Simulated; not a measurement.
**SnW: a trial structure relaxed**

Where does SnW go from the start given, TlF type (Pbcm, No. 57)?

Computed with an electronic-structure code (DFT PBE, scalar-relativistic, plane waves, PAW, unless a step's input says otherwise).

### Step 1. The structure to begin with

It takes space group Pbcm (No. 57, orthorhombic). Conventional cell: a = 6.111 Å, b = 5.502 Å, c = 5.196 Å, α = 90.00°, β = 90.00°, γ = 90.00°. Sn (site symmetry m) has 4 W at 2.44 to 2.72 Å as nearest neighbours. W (site symmetry m) has 4 Sn at 2.44 to 2.72 Å as nearest neighbours.

Structure file:

```cif
data_structure
_symmetry_space_group_name_H-M 'Pbcm'
_symmetry_Int_Tables_number 57
_cell_length_a 6.1109
_cell_length_b 5.5025
_cell_length_c 5.1961
_cell_angle_alpha 90.000
_cell_angle_beta 90.000
_cell_angle_gamma 90.000
_cell_volume 174.72
loop_
_atom_site_label
_atom_site_type_symbol
_atom_site_symmetry_multiplicity
_atom_site_Wyckoff_symbol
_atom_site_fract_x
_atom_site_fract_y
_atom_site_fract_z
_atom_site_occupancy
Sn1 Sn 4 d 0.25500 0.00960 0.25000 1
W1 W 4 d 0.85930 0.06280 0.25000 1
```

### Step 2. Quick check of gap, pressure and forces

input.yaml

```yaml
crystal:
  lattice:
    - [6.11094865, 0.0, 0.0]
    - [0.0, 5.5024563388, 0.0]
    - [0.0, 0.0, 5.1960848311]
  atoms:
    - { symbol: Sn, position: [0.255, 0.0096, 0.25] }
    - { symbol: Sn, position: [0.745, 0.9904, 0.75] }
    - { symbol: Sn, position: [0.255, 0.4904, 0.75] }
    - { symbol: Sn, position: [0.745, 0.5096, 0.25] }
    - { symbol: W, position: [0.8593, 0.0628, 0.25] }
    - { symbol: W, position: [0.1407, 0.9372, 0.75] }
    - { symbol: W, position: [0.8593, 0.4372, 0.75] }
    - { symbol: W, position: [0.1407, 0.5628, 0.25] }
basis:
  ecutwfc: 420
kpoints:
  mp_grid: { grid: [4, 4, 4] }
hamiltonian:
  xc: pbe
scf:
  occupations: { method: gaussian, width: 0.1 }
  lower_state_search: "off"
output:
  forces: true
  stress: true
  eigenvalues: true
```

The log of the run:

```text
[... 32 lines left out ...]
SCF 1 converged in 7 iterations: F = -65623.639030 eV  dr2 = 6.06e-8
SCF converged after 7 iterations
Free energy (F): -65623.639030 eV
Harris-Foulkes:  -65623.639030 eV  (|F-HF|=2.09e-8)
Internal energy: -65623.586585 eV  (E = F + TS)
E sigma→0 (E₀):  -65623.612807 eV
Entropy (-TS):   -0.052445 eV (-6.556 meV/atom)
Fermi energy:    14.348585 eV
--- Per-component energies (eV) ---
  E_band       = -871.300984
  E_kinetic    = 2564.220835
  E_local      = -7714.844415  (includes V_loc(G=0)·N_el)
  E_nonlocal   = -113.867543
  E_hartree    = 3835.322296
  E_xc         = -2595.476432
  E_vxc        = -1337.304108  (∫ρ·V_xc dr)
  E_paw        = -50808.035556  (= ΣΔE_a)
  E_vpaw       = -1940.161019  (= ΣTr[D̂ρ^β])
  E_aug_tail   = -0.000229  (compensation charges beyond the density's cutoff)
  E_ewald      = -10790.905541
  E_smearing   = -0.052445  (= −TS)
  E_closure    = -0.000000  (closes the sum)
  Σ components = -65623.639030   (vs F -65623.639030, Δ=0.00e0)
--- Forces (eV/Å), atoms counted from 1 ---
  atom   1  Sn     5.76746882     2.35287169     0.00000000
  atom   2  Sn    -5.76746882    -2.35287169    -0.00000000
  atom   3  Sn     5.76746882    -2.35287169    -0.00000000
  atom   4  Sn    -5.76746882     2.35287169     0.00000000
  atom   5  W     -2.32771141    -0.90384227    -0.00000000
  atom   6  W      2.32771141     0.90384227     0.00000000
  atom   7  W     -2.32771141     0.90384227     0.00000000
  atom   8  W      2.32771141    -0.90384227    -0.00000000
  max |Σ_I F_I| component: 8.88e-16 eV/Å
--- Stress (GPa, compression-positive) ---
       32.538329       0.000000       0.000000
        0.000000       6.264537       0.000000
        0.000000       0.000000      -1.995194
  P = ⅓ Tr σ = 12.2692 GPa (122.692 kbar)
--- Band table (eV; the first three rows and the last of 27) ---
  k-point 0: bands = ["-59.4478", "-59.4370", "-59.4353", "-59.4336", "-23.8601", "-23.8548", "-23.8341", "-23.8265", "-23.7609", "-23.7554", "-23.7425", "-23.7330", "-23.7140", "-23.7045", "-23.6848", "-23.6372", "-6.7171", "-6.6968", "-6.6741", "-6.6602", "-6.6456", "-6.6261", "-6.6248", "-6.6189", "-6.5862", "-6.5856", "-6.5834", "-6.5744", "-6.5706", "-6.5618", "-6.5587", "-6.5534", "-6.5430", "-6.5275", "-6.4681", "-6.4650", "3.7992", "6.2289", "6.6903", "6.7578", "10.4692", "10.8783", "11.4345", "11.4860", "11.7373", "11.9658", "12.0248", "12.0836", "12.5767", "13.0128", "13.4452", "13.5176", "13.6414", "13.7596", "14.0460", "14.0634", "14.1307", "14.2259", "14.9369", "14.9915", "15.0910", "15.9138", "16.2579", "16.4496", "16.4610", "16.5058", "18.1772", "18.1995"]
  k-point 1: bands = ["-59.4459", "-59.4371", "-59.4365", "-59.4341", "-23.8702", "-23.8489", "-23.8429", "-23.8287", "-23.7636", "-23.7553", "-23.7465", "-23.7183", "-23.7047", "-23.6902", "-23.6871", "-23.6570", "-6.7124", "-6.6978", "-6.6720", "-6.6613", "-6.6416", "-6.6246", "-6.6239", "-6.6188", "-6.5861", "-6.5856", "-6.5852", "-6.5663", "-6.5648", "-6.5604", "-6.5553", "-6.5542", "-6.5387", "-6.5256", "-6.4801", "-6.4764", "4.2284", "6.4364", "6.5181", "6.9178", "10.6103", "10.7096", "10.8023", "10.8715", "11.4845", "11.8694", "11.8925", "12.0430", "12.4128", "12.4735", "12.8375", "12.8821", "13.7416", "14.1549", "14.2098", "14.3882", "14.3932", "14.7322", "15.0152", "15.0375", "15.3586", "15.8616", "16.0358", "16.2734", "16.7528", "17.0684", "17.1464", "17.9152"]
  k-point 2: bands = ["-59.4415", "-59.4415", "-59.4353", "-59.4353", "-23.8737", "-23.8737", "-23.8254", "-23.8254", "-23.7566", "-23.7566", "-23.7375", "-23.7375", "-23.6835", "-23.6835", "-23.6828", "-23.6828", "-6.7035", "-6.7035", "-6.6666", "-6.6666", "-6.6273", "-6.6273", "-6.6205", "-6.6205", "-6.5803", "-6.5803", "-6.5793", "-6.5793", "-6.5677", "-6.5677", "-6.5532", "-6.5532", "-6.5062", "-6.5062", "-6.5061", "-6.5061", "5.3419", "5.3419", "7.0360", "7.0360", "10.2792", "10.2792", "10.7181", "10.7181", "11.5962", "11.5962", "11.6525", "11.6525", "12.2882", "12.2882", "12.4384", "12.4384", "14.1284", "14.1284", "14.2890", "14.2890", "15.0413", "15.0413", "15.2839", "15.2839", "15.7100", "15.7100", "15.7695", "15.7695", "16.5698", "16.5698", "17.7913", "17.7913"]
  k-point 26: bands = ["-59.4384", "-59.4384", "-59.4384", "-59.4384", "-23.8596", "-23.8596", "-23.8596", "-23.8596", "-23.7208", "-23.7208", "-23.7208", "-23.7208", "-23.7015", "-23.7015", "-23.7015", "-23.7015", "-6.6785", "-6.6785", "-6.6785", "-6.6785", "-6.6203", "-6.6203", "-6.6203", "-6.6203", "-6.5779", "-6.5779", "-6.5779", "-6.5779", "-6.5604", "-6.5604", "-6.5604", "-6.5604", "-6.5025", "-6.5025", "-6.5025", "-6.5025", "6.8389", "6.8389", "6.8389", "6.8389", "8.7239", "8.7239", "8.7239", "8.7239", "11.7909", "11.7909", "11.7909", "11.7909", "12.4663", "12.4663", "12.4663", "12.4663", "14.1381", "14.1381", "14.1381", "14.1381", "15.0137", "15.0137", "15.0137", "15.0137", "15.9279", "15.9279", "15.9279", "15.9279", "18.7337", "18.7337", "18.7337", "18.7337"]
```

Run time: 15 s. Hardware: 1 thread of an Arm CPU, shared host; peak memory 0.54 GiB.

The probe gives pressure 12.3 GPa, largest force 6.23 eV/Å, gap on this mesh none (metal). Stress or forces are large, so a loose relaxation on a coarse mesh comes first.

[end of part 1 of 3]
